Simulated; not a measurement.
# TeW2S3: one candidate of a structure search, part 3 of 4

The task: take a trial cell of TeW2S3 to zero force and stress.

DFT PBE, scalar-relativistic, plane waves, PAW. The steps go on from the part before.

## Step 5: Changed: mp_grid.shift [0.5, 0.5, 0.5]

Input file input.yaml:

```yaml
crystal:
  lattice:
    - [6.7444230909, 0.0, 0.0]
    - [-3.3722115454, 5.8408417305, 0.0]
    - [0.0, 0.0, 2.9684793339]
  atoms:
    - { symbol: Te, position: [0.0, 0.0, 0.5] }
    - { symbol: W, position: [0.3333333333, 0.6666666667, 0.5] }
    - { symbol: W, position: [0.6666666667, 0.3333333333, 0.5] }
    - { symbol: S, position: [0.5, 0.0, 0.0] }
    - { symbol: S, position: [0.0, 0.5, 0.0] }
    - { symbol: S, position: [0.5, 0.5, 0.0] }
basis:
  ecutwfc: 420
kpoints:
  mp_grid: { grid: [12, 12, 8], shift: [0.5, 0.5, 0.5] }
hamiltonian:
  xc: pbe
scf:
  occupations: { method: gaussian, width: 0.1 }
output:
  forces: true
  eigenvalues: true
  stress: true
```

Command:

```console
dft run input.yaml --threads 1 --pin off --max-ram 2560MiB --backend cpu --events-out ev --progress --plain --runs-dir out
```

Log, shortened:

```text
Warning: crystal.symmetry: narrowed to the stabiliser of the k-point mesh — unitary ops 24 → 8; excluded 16 operations that carry a point of the 12×12×8 mesh (shift [0.5, 0.5, 0.5]) off the mesh (the run samples exactly the mesh kpoints.mp_grid names, as under crystal.symmetry.detect: [...]
Warning: RAYON_NUM_THREADS=1 ignored (pool sized by the plan → 1); use --threads N
[...]
Pseudopotentials: kind: paw
Pseudopotential: Te, paw, valence charge 16, recommended cutoff 420 eV (normal), Te.paw
Pseudopotential: W, paw, valence charge 14, recommended cutoff 420 eV (normal), W.paw
[...]
Fermi energy:    12.425174 eV
[...]
--- Forces (eV/Å), atoms counted from 1 ---
  atom   1  Te     0.00000000     0.00000000     0.00000000
  atom   2  W      0.00103246    -0.00059609     0.00000000
  atom   3  W     -0.00103246     0.00059609     0.00000000
  atom   4  S      0.00000000    -0.00000000     0.00000000
  atom   5  S      0.00000000     0.00000000     0.00000000
  atom   6  S      0.00000000     0.00000000     0.00000000
[...]
--- Stress (GPa, compression-positive) ---
        1.126441       0.005073       0.000000
        0.005073       1.132299       0.000000
        0.000000       0.000000      -2.945667
  P = ⅓ Tr σ = -0.2290 GPa (-2.290 kbar)
--- Band table (eV; the first three rows and the last of 168) ---
[...]
```

Wall time 72 s (1 thread of AMD EPYC (Zen 3), shared host); peak memory 0.77 GiB.

```
    run     ending  energy change  pressure (GPa)  gap (eV)  force (eV/Å)  cycles    time
 step 4  converged              0             0.0      0.00          0.00       -  14 min
variant  converged  +0.9 meV/atom            -0.2      0.00          0.00       7    72 s
```

Changing the k-point mesh moves the energy by +0.9 meV/atom. The energy is not variational in the mesh, so the sign tells nothing.

## Step 6: Relaxing again on a mesh for the new cell

Input file input.yaml:

```yaml
crystal:
  lattice:
    - [6.7444230909, 0.0, 0.0]
    - [-3.3722115454, 5.8408417305, 0.0]
    - [0.0, 0.0, 2.9684793339]
  atoms:
    - { symbol: Te, position: [0.0, 0.0, 0.5] }
    - { symbol: W, position: [0.3333333333, 0.6666666667, 0.5] }
    - { symbol: W, position: [0.6666666667, 0.3333333333, 0.5] }
    - { symbol: S, position: [0.5, 0.0, 0.0] }
    - { symbol: S, position: [0.0, 0.5, 0.0] }
    - { symbol: S, position: [0.5, 0.5, 0.0] }
basis:
  ecutwfc: 420
kpoints:
  mp_grid: { grid: [6, 6, 12] }
hamiltonian:
  xc: pbe
scf:
  occupations: { method: gaussian, width: 0.1 }
output:
  forces: true
  stress: true
  eigenvalues: true
  write_density: true
  write_potential: true
  elf: true
  volumetric_format: npy
relax:
  adjacent_minimum: "off"
  f_tol: 0.01
  max_steps: 80
  cell: { stress_tol: 0.05 }
```

Command:

```console
dft run input.yaml --threads 1 --pin off --max-ram 2560MiB --backend cpu --events-out ev --progress --plain --runs-dir out
```

Log:

```text
Warning: RAYON_NUM_THREADS=1 ignored (pool sized by the plan → 1); use --threads N
[... 10 set-up lines as earlier in the session ...]
Crystal: 6 atoms, lattice volume = 116.938 Å³
Basis set: ecut = 420 eV, 2277 PW (Γ), exchange–correlation on 96×96×40 points (8 copies of the dense FFT grid, shifted against one another)
Bands: 38, of which v1, the nominal top of the filled ones, is band 31 counted from 1 (30 counted from 0)
[... 1 set-up line as earlier in the session ...]
Space group: P6/mmm (ITA 191), of the structure as read, at distance tolerance 4.9e-5 Å
k-points: 49 of 432
[... 10 set-up lines as earlier in the session ...]
SCF iter   1: F=—  HF=-30454.165799 eV  |F-HF|=—  |Δ(HF+E_count)|=         —  Δρ=1.12e-2  dr2=4.40e-1  ethr=1.77e-3  ⟨swp⟩=6.7  Hψ=8252  notcnv=0
preconditioner: auto → Kerker (q_TF=auto, 2.455 Å⁻¹)  [metal: Δε(μ)=0.020 eV  Ē_g=7.501 eV  σ=0.100 eV  W_gap=0.11  n_scr=32 (ndim 8)  ℏωp=20.6 eV  f_vac=0.000  D(μ)=4.52/eV (n_scr^D=32)]
SCF iter   2: F=—  HF=-30454.133970 eV  |F-HF|=—  |Δ(HF+E_count)|=   3.18e-2  Δρ=6.43e-3  dr2=1.68e-1  ethr=7.09e-4  ⟨swp⟩=1.0  Hψ=2254  notcnv=0  defer=3
SCF iter   3: F=—  HF=-30454.113427 eV  |F-HF|=—  |Δ(HF+E_count)|=   2.05e-2  Δρ=1.03e-3  dr2=3.11e-3  ethr=2.71e-4  ⟨swp⟩=1.4  Hψ=1835  notcnv=0  defer=4
SCF iter   4: F=—  HF=-30454.112790 eV  |F-HF|=—  |Δ(HF+E_count)|=   6.38e-4  Δρ=2.86e-4  dr2=1.36e-4  ethr=5.01e-6  ⟨swp⟩=2.0  Hψ=2742  notcnv=0  defer=5
SCF iter   5: F=—  HF=-30454.112770 eV  |F-HF|=—  |Δ(HF+E_count)|=   1.93e-5  Δρ=1.02e-4  dr2=1.49e-5  ethr=2.20e-7  ⟨swp⟩=2.0  Hψ=2886  notcnv=0  defer=5
SCF iter   6: F=—  HF=-30454.112732 eV  |F-HF|=—  |Δ(HF+E_count)|=   3.86e-5  Δρ=2.71e-5  dr2=1.26e-6  ethr=2.41e-8  ⟨swp⟩=2.0  Hψ=2506  notcnv=0  defer=7
SCF iter   7: F=-30454.112732 eV  HF=-30454.112732 eV  |F-HF|=9.87e-9  |Δ(HF+E_count)|=   1.62e-7  Δρ=6.73e-6  dr2=7.29e-8  ethr=1.61e-10  ⟨swp⟩=11.7  Hψ=13498  notcnv=0
SCF 1 converged in 7 iterations: F = -30454.112732 eV  dr2 = 7.29e-8
relax step   1: F+E_penalty+E_count = -30454.11273210 eV  Δ(F+E_penalty+E_count) = +0.000e0 eV  max|allowed force component| = 1.850e-17 eV/Å  Δτ_max = 0.0000 Å  P = -0.185 GPa  Ω = 116.938 Å³  (7 SCF iters, dr2 threshold 1.00e-7 eV, accepted)
Crystal: 6 atoms, lattice volume = 116.965 Å³
[... 2 set-up lines as earlier in the session ...]
iter 1 solved again at ethr=2.48e-6 eV; its pass at ethr=3.10e-3 eV (dr2=1.53e-3 eV) is discarded
SCF iter   1: F=—  HF=-30454.113641 eV  |F-HF|=—  |Δ(HF+E_count)|=         —  Δρ=1.16e-3  dr2=1.39e-3  ethr=2.48e-6  ⟨swp⟩=2.4  Hψ=10432  notcnv=0
preconditioner: auto → Kerker (q_TF=auto, 2.454 Å⁻¹)  [metal: Δε(μ)=0.007 eV  Ē_g=7.493 eV  σ=0.100 eV  W_gap=0.04  n_scr=32 (ndim 8)  ℏωp=20.6 eV  f_vac=0.000  D(μ)=4.71/eV (n_scr^D=32)]
SCF iter   2: F=—  HF=-30454.113492 eV  |F-HF|=—  |Δ(HF+E_count)|=   1.49e-4  Δρ=6.96e-4  dr2=6.04e-4  ethr=2.24e-6  ⟨swp⟩=1.0  Hψ=1862  notcnv=0
SCF iter   3: F=—  HF=-30454.113380 eV  |F-HF|=—  |Δ(HF+E_count)|=   1.12e-4  Δρ=8.10e-5  dr2=1.32e-5  ethr=9.74e-7  ⟨swp⟩=2.0  Hψ=2521  notcnv=0
SCF iter   4: F=—  HF=-30454.113358 eV  |F-HF|=—  |Δ(HF+E_count)|=   2.21e-5  Δρ=2.23e-5  dr2=7.53e-7  ethr=2.13e-8  ⟨swp⟩=2.0  Hψ=2577  notcnv=0
iter 5 did not close the SCF: its close was put off for the readings that it lacked (scf_convergence_deferred on its scf_iter line)
SCF iter   5: F=-30454.113358 eV  HF=-30454.113358 eV  |F-HF|=5.08e-9  |Δ(HF+E_count)|=   7.74e-8  Δρ=5.66e-6  dr2=4.50e-8  ethr=1.22e-9  ⟨swp⟩=2.0  Hψ=2924  notcnv=0
SCF iter   6: F=-30454.113358 eV  HF=-30454.113358 eV  |F-HF|=7.17e-10  |Δ(HF+E_count)|=   1.50e-8  Δρ=1.56e-6  dr2=3.68e-9  ethr=7.26e-11  ⟨swp⟩=6.4  Hψ=11551  notcnv=0
SCF 2 converged in 6 iterations: F = -30454.113358 eV  dr2 = 3.68e-9
relax step   2: F+E_penalty+E_count = -30454.11335798 eV  Δ(F+E_penalty+E_count) = -6.259e-4 eV  max|allowed force component| = 6.939e-18 eV/Å  Δτ_max = 0.0000 Å  P = +0.316 GPa  Ω = 116.965 Å³  energy of the carried Pulay correction = +1.249e-5 eV  (6 SCF iters, dr2 threshold 6.00e-7 eV, accepted)
Crystal: 6 atoms, lattice volume = 117.034 Å³
iter 1 solved again at ethr=4.79e-7 eV; its pass at ethr=3.10e-3 eV (dr2=2.97e-4 eV) is discarded
SCF iter   1: F=—  HF=-30454.115089 eV  |F-HF|=—  |Δ(HF+E_count)|=         —  Δρ=5.34e-4  dr2=2.45e-4  ethr=4.79e-7  ⟨swp⟩=3.0  Hψ=9647  notcnv=0
preconditioner: auto → Kerker (q_TF=auto, 2.454 Å⁻¹)  [metal: Δε(μ)=0.018 eV  Ē_g=7.480 eV  σ=0.100 eV  W_gap=0.10  n_scr=32 (ndim 8)  ℏωp=20.6 eV  f_vac=0.000  D(μ)=4.50/eV (n_scr^D=32)]
SCF iter   2: F=—  HF=-30454.115032 eV  |F-HF|=—  |Δ(HF+E_count)|=   5.69e-5  Δρ=3.18e-4  dr2=1.04e-4  ethr=3.95e-7  ⟨swp⟩=1.0  Hψ=1862  notcnv=0
SCF iter   3: F=—  HF=-30454.115012 eV  |F-HF|=—  |Δ(HF+E_count)|=   2.06e-5  Δρ=3.62e-5  dr2=3.04e-6  ethr=1.68e-7  ⟨swp⟩=2.0  Hψ=2519  notcnv=0
iter 4 did not close the SCF: its close was put off for the readings that it lacked (scf_convergence_deferred on its scf_iter line)
SCF iter   4: F=-30454.115011 eV  HF=-30454.115011 eV  |F-HF|=2.36e-8  |Δ(HF+E_count)|=   2.92e-7  Δρ=1.04e-5  dr2=1.52e-7  ethr=4.91e-9  ⟨swp⟩=2.0  Hψ=2576  notcnv=0
iter 5 did not close the SCF: its close was put off for the readings that it lacked (scf_convergence_deferred on its scf_iter line)
SCF iter   5: F=-30454.115011 eV  HF=-30454.115011 eV  |F-HF|=7.64e-10  |Δ(HF+E_count)|=   1.19e-8  Δρ=2.67e-6  dr2=1.04e-8  ethr=2.45e-10  ⟨swp⟩=2.0  Hψ=2901  notcnv=0
SCF iter   6: F=-30454.115011 eV  HF=-30454.115011 eV  |F-HF|=5.46e-11  |Δ(HF+E_count)|=   2.25e-9  Δρ=6.99e-7  dr2=6.07e-10  ethr=1.67e-11  ⟨swp⟩=6.0  Hψ=10857  notcnv=0
SCF 3 converged in 6 iterations: F = -30454.115011 eV  dr2 = 6.07e-10
relax step   3: F+E_penalty+E_count = -30454.11501147 eV  Δ(F+E_penalty+E_count) = -1.653e-3 eV  max|allowed force component| = 1.022e-17 eV/Å  Δτ_max = 0.0000 Å  P = +0.004 GPa  Ω = 117.034 Å³  energy of the carried Pulay correction = -7.184e-6 eV  (6 SCF iters, dr2 threshold 6.00e-7 eV, accepted)
[... 1 set-up line as earlier in the session ...]
iter 1 solved again at ethr=4.41e-7 eV; its pass at ethr=3.10e-3 eV (dr2=2.74e-4 eV) is discarded
SCF iter   1: F=—  HF=-30454.115019 eV  |F-HF|=—  |Δ(HF+E_count)|=         —  Δρ=5.97e-5  dr2=9.62e-8  ethr=4.41e-7  ⟨swp⟩=3.0  Hψ=12431  notcnv=0
eigensolver tolerance schedule: the retry pair's looser diagonalisation over-reported the residual by 2845.07 of it (diagonalisation noise at 0.68 of the residual, at the tolerance the schedule requests for it); recorded, not acted on — ethr = c·dr2/N_el stays at c = 1.0e-1
preconditioner: auto → Kerker (q_TF=auto, 2.454 Å⁻¹)  [metal: Δε(μ)=0.018 eV  Ē_g=7.479 eV  σ=0.100 eV  W_gap=0.10  n_scr=32 (ndim 8)  ℏωp=20.6 eV  f_vac=0.000  D(μ)=4.50/eV (n_scr^D=32)]
SCF iter   2: F=—  HF=-30454.115015 eV  |F-HF|=—  |Δ(HF+E_count)|=   4.34e-6  Δρ=3.03e-5  dr2=2.47e-8  ethr=1.55e-10  ⟨swp⟩=3.1  Hψ=3809  notcnv=0
SCF iter   3: F=—  HF=-30454.115024 eV  |F-HF|=—  |Δ(HF+E_count)|=   8.95e-6  Δρ=8.70e-7  dr2=2.52e-10  ethr=3.98e-11  ⟨swp⟩=2.0  Hψ=2577  notcnv=0
SCF iter   4: F=—  HF=-30454.115024 eV  |F-HF|=—  |Δ(HF+E_count)|=   4.76e-9  Δρ=2.44e-7  dr2=6.08e-11  ethr=1.00e-12  ⟨swp⟩=1.3  Hψ=1877  notcnv=0
iter 5 did not close the SCF: its close was put off for the readings that it lacked (scf_convergence_deferred on its scf_iter line)
SCF iter   5: F=-30454.115024 eV  HF=-30454.115024 eV  |F-HF|=3.64e-12  |Δ(HF+E_count)|=  1.46e-11  Δρ=4.72e-8  dr2=4.12e-12  ethr=1.00e-12  ⟨swp⟩=1.0  Hψ=1862  notcnv=0
iter 6 did not close the SCF: its close was put off for the readings that it lacked (scf_convergence_deferred on its scf_iter line)
SCF iter   6: F=-30454.115024 eV  HF=-30454.115024 eV  |F-HF|=0.00e0  |Δ(HF+E_count)|=  7.28e-12  Δρ=1.87e-8  dr2=3.91e-13  ethr=1.00e-12  ⟨swp⟩=1.0  Hψ=1862  notcnv=0
iter 7 did not close the SCF: its close was put off for the readings that it lacked (scf_convergence_deferred on its scf_iter line)
SCF iter   7: F=-30454.115024 eV  HF=-30454.115024 eV  |F-HF|=3.64e-12  |Δ(HF+E_count)|=  7.28e-12  Δρ=7.28e-9  dr2=5.53e-14  ethr=1.00e-12  ⟨swp⟩=1.0  Hψ=1862  notcnv=0
iter 8 did not close the SCF: its close was put off for the readings that it lacked (scf_convergence_deferred on its scf_iter line)
SCF iter   8: F=-30454.115024 eV  HF=-30454.115024 eV  |F-HF|=1.09e-11  |Δ(HF+E_count)|=  3.64e-12  Δρ=2.50e-9  dr2=7.98e-15  ethr=1.00e-12  ⟨swp⟩=1.0  Hψ=1862  notcnv=0
SCF iter   9: F=-30454.115024 eV  HF=-30454.115024 eV  |F-HF|=1.82e-11  |Δ(HF+E_count)|=  1.09e-11  Δρ=4.24e-10  dr2=1.85e-16  ethr=1.00e-12  ⟨swp⟩=3.0  Hψ=5396  notcnv=0
SCF 4 converged in 9 iterations: F = -30454.115024 eV  dr2 = 1.85e-16
relax step   4: F+E_penalty+E_count = -30454.11502386 eV  Δ(F+E_penalty+E_count) = -1.239e-5 eV  max|allowed force component| = 1.253e-17 eV/Å  Δτ_max = 0.0000 Å  P = +0.004 GPa  Ω = 117.034 Å³  stress off target by 2.79e-2 GPa  SCF on the basis re-selected at this cell (its energy is not comparable with the rows above)  (9 SCF iters)
basis re-selected at this cell: Δ(F+E_penalty+E_count) = -1.239e-5 eV, ΔP = +0.000 GPa vs the last step (what re-selecting the basis moved, of the pressure what is left beyond the Pulay correction that the steps carried, after the strain that the cell walked since its last selection, with what the two solves' SCF thresholds leave and, on support functions, any second-order correction that the steps lacked; it is no measure of the basis error at this ecutwfc). This SCF's stress stands 2.79e-2 GPa from its target on what of the cell is left free (relax.cell.stress_tol is 5.00e-2 GPa) and its largest allowed force component is 1.25e-17 eV/Å (relax.f_tol is 1.00e-2 eV/Å): within both
SCF converged after 9 iterations
Free energy (F): -30454.115024 eV
Harris-Foulkes:  -30454.115024 eV  (|F-HF|=1.82e-11)
Internal energy: -30454.092530 eV  (E = F + TS)
E sigma→0 (E₀):  -30454.103777 eV
Entropy (-TS):   -0.022494 eV (-3.749 meV/atom)
Fermi energy:    12.298126 eV
--- Per-component energies (eV) ---
  E_band       = -574.616025
  E_kinetic    = 1408.146683
  E_local      = -3504.435759  (includes V_loc(G=0)·N_el)
  E_nonlocal   = -221.927539
  E_hartree    = 1616.786550
  E_xc         = -948.997911
  E_vxc        = -843.811505  (∫ρ·V_xc dr)
  E_paw        = -23589.214699  (= ΣΔE_a)
  E_vpaw       = -646.160695  (= ΣTr[D̂ρ^β])
  E_aug_tail   = -0.000310  (compensation charges beyond the density's cutoff)
  E_ewald      = -5214.449544
  E_smearing   = -0.022494  (= −TS)
  E_closure    = 0.000000  (closes the sum)
  Σ components = -30454.115024   (vs F -30454.115024, Δ=0.00e0)
--- Forces (eV/Å), atoms counted from 1 ---
  atom   1  Te    -0.00000000     0.00000000     0.00000000
  atom   2  W     -0.00000000    -0.00000000     0.00000000
  atom   3  W      0.00000000     0.00000000     0.00000000
  atom   4  S     -0.00000000     0.00000000     0.00000000
  atom   5  S      0.00000000     0.00000000     0.00000000
  atom   6  S      0.00000000    -0.00000000     0.00000000
  max |Σ_I F_I| component: 1.16e-18 eV/Å
--- Stress (GPa, compression-positive) ---
       -0.008191      -0.000000       0.000000
        0.000000      -0.008191       0.000000
        0.000000       0.000000       0.027930
  P = ⅓ Tr σ = 0.0038 GPa (0.038 kbar)
--- Band table (eV; the first three rows and the last of 49) ---
  k-point 0: bands = ["-62.2841", "-62.2834", "-26.5636", "-26.5636", "-26.5360", "-26.5360", "-26.4355", "-26.4322", "-24.2066", "-24.0773", "-24.0773", "-24.0057", "-24.0057", "-3.4387", "-1.8775", "-1.8775", "0.9037", "3.0895", "6.2073", "6.2073", "7.9186", "7.9186", "8.0816", "9.2297", "9.2297", "9.8365", "10.9085", "11.2581", "11.2581", "11.3359", "11.7902", "11.7902", "12.2162", "12.2162", "15.6202", "15.6202", "16.1810", "17.0104"]
  k-point 1: bands = ["-62.2825", "-62.2818", "-26.5593", "-26.5593", "-26.5322", "-26.5322", "-26.4689", "-26.4650", "-24.1970", "-24.0800", "-24.0800", "-24.0055", "-24.0055", "-3.3248", "-1.8370", "-1.8370", "1.0143", "3.2807", "6.2648", "6.2648", "7.7602", "7.7602", "8.1804", "8.7962", "8.7962", "9.9015", "10.8470", "11.0282", "11.5516", "11.5516", "11.6373", "11.6373", "12.6857", "12.6857", "15.4783", "15.4783", "16.2486", "16.2486"]
  k-point 2: bands = ["-62.2781", "-62.2775", "-26.5593", "-26.5538", "-26.5475", "-26.5475", "-26.5219", "-26.5219", "-24.1709", "-24.0874", "-24.0874", "-24.0048", "-24.0048", "-2.9963", "-1.7228", "-1.7228", "1.3413", "3.8260", "6.3399", "6.3399", "7.4972", "7.4972", "7.9354", "7.9354", "8.0109", "10.0875", "10.3933", "11.3626", "11.6837", "11.6837", "12.0839", "12.0839", "13.3506", "13.3506", "14.2182", "15.0710", "15.0710", "15.1702"]
  k-point 48: bands = ["-62.2600", "-62.2600", "-26.9114", "-26.9114", "-26.5003", "-26.4891", "-26.4891", "-26.4779", "-24.1177", "-24.1177", "-24.0633", "-24.0021", "-24.0021", "-1.2085", "-1.1444", "-1.1444", "3.5384", "4.8990", "4.8990", "5.7084", "5.7104", "6.0556", "6.0556", "7.3177", "9.4613", "9.9851", "9.9851", "11.0320", "11.0320", "12.0337", "12.4357", "13.1802", "13.1802", "13.9665", "14.6452", "14.6452", "14.7810", "14.7810"]
--- Relaxed structure (3 steps of the walk, 3 accepted, 1 SCFs on fresh bases) ---
  F+E_penalty+E_count = -30454.11502386 eV   max|allowed force component| = 1.253e-17 eV/Å   (the final SCF, on the basis selected at the relaxed cell)
  cell:  # Å, volume = 117.0339 Å³
    - [6.76355511358418, -2.8949611216138332e-11, 0.0]
    - [-3.3817775567670187, 5.857410548274519, 0.0]
    - [0.0, 0.0, 2.954138213708067]
  atoms:
    - { symbol: Te, position: [1.0814218328082158e-35, 1.7860645799641915e-35, 0.5000000000000001] }
    - { symbol: W, position: [0.3333333333333333, 0.6666666666666667, 0.5000000000000001] }
    - { symbol: W, position: [0.6666666666666667, 0.33333333333333337, 0.5000000000000001] }
    - { symbol: S, position: [0.5000000000000001, -4.0389678347315804e-28, 0.0] }
    - { symbol: S, position: [-2.7755575615628914e-17, 0.5000000000000001, 0.0] }
    - { symbol: S, position: [0.5, 0.5000000000000001, 0.0] }
```

It took 1.8 min on 1 thread of AMD EPYC (Zen 3), shared host; peak memory 0.53 GiB.

Step by step:

| step | energy from step 1 (eV/cell) | largest force component (eV/Å) | pressure (GPa) | volume (Å³) |
| --- | --- | --- | --- | --- |
| 1 | 0.0000 | 0.0000 | -0.19 | 116.94 |
| 2 | -0.0006 | 0.0000 | 0.32 | 116.96 |
| 3 | -0.0023 | 0.0000 | 0.00 | 117.03 |
| 4 | -0.0023 | 0.0000 | 0.00 | 117.03 |

Step 1 is the start. Step 4 repeats the geometry before it on a plane-wave basis chosen anew for that cell, so its energy need not be comparable with the rows above.

|  | before | after | change |
| --- | --- | --- | --- |
| a (Å) | 6.744 | 6.764 | +0.3 % |
| b (Å) | 6.744 | 6.764 | +0.3 % |
| c (Å) | 2.968 | 2.954 | -0.5 % |
| volume (Å³/atom) | 19.49 | 19.51 | +0.1 % |
| shortest distance (Å) | 2.448 | 2.448 | 0.0 % |
| space group (0.01 Å) | P6/mmm | P6/mmm | same |

The run keeps the 24 symmetry operations of the start, so it could not have lowered the symmetry.

Density in a lattice plane of the grid's cell (edges 6.76 and 6.76 Å, at 0.500 of the third edge), which holds Te and W.

Ten even steps from '0' (0.07 e/Å³) to '9' (16.91 e/Å³):
```
630000000000000000000136
100000000000000000000012
000000000000000000000000
000000000110000000000000
000000012221000000000000
000000122321000000000000
000001222320000000000000
000001232100000000000000
000000111000000000000000
000000000000000000000000
000000000000000011100000
000000000000000123210000
000000000000002322210000
000000000000012322100000
000000000000012221000000
000000000000001100000000
000000000000000000000000
121000000000000000000000
663100000000000000000003
972000000000000000000027
```
Columns run along the first of these edges and rows up along the second, over one cell in 24 and 20 even steps from the bottom left corner. Atoms in the plane (fractional): Te at (0.00, 0.00), W at (0.33, 0.67), W at (0.67, 0.33).

ELF in the same plane.

Ten even steps from ' ' (0.02) to '@' (0.71):
```
  ::**%%%%++..  ....::::::::....  ..**@@##++..  
==**%%@@**::....::::::::::::......--##@@##**----
%%%%%%++::..::::::------::::::....--##@@%%######
@@**--....::::--**####**==::::....--**%%@@@@@@@@
--......::::++@@@@@@@@@@++::::......--**##%%##++
    ..::::++@@%%--==@@%%==::::..    ..::----::..
  ..::::--##@@--..**@@++::::..      ..........  
....::--==%%@@%%%%@@**--::::..........::::......
..::::--==##@@@@%%==--::::....::::::::::::::::..
::::::::--==++==--::::::::::::::--==++==--::::::
....::::::::::::::::....::::--==%%@@@@##==--::::
........::::..........::::--**@@%%%%@@%%==--::..
    ..........      ..::::++@@**..--@@##--::::..
  ..::----::..    ..::::==%%@@==--%%@@++::::..  
--++##%%##**--......::::++@@@@@@@@@@++::::......
@@@@@@@@@@%%**--....::::==**####**--::::....--**
%%######%%@@##--....::::::------::::::..::++%%%%
==----**##@@##--......::::::::::::....::**@@%%**
    ..++##@@**..  ....::::::::....  ..++%%%%**::
--  ::**%%%%--    ......::......    --%%%%**::  
```
Columns run along the first of these edges and rows up along the second, over one cell in 24 and 20 even steps from the bottom left corner. Atoms in the plane (fractional): Te at (0.00, 0.00), W at (0.33, 0.67), W at (0.67, 0.33).

Both are smooth fields of the valence electrons: close to the nuclei they are not physical.

The highest ELF values outside the cores: 0.86 beside S, off the lines to its neighbours, 0.8 Å from S; 0.84 in the shell around S, 0.8 Å from S; 0.68 beside Te, off the lines to its neighbours, 1.3 Å from Te.

[end of part 3 of 4]
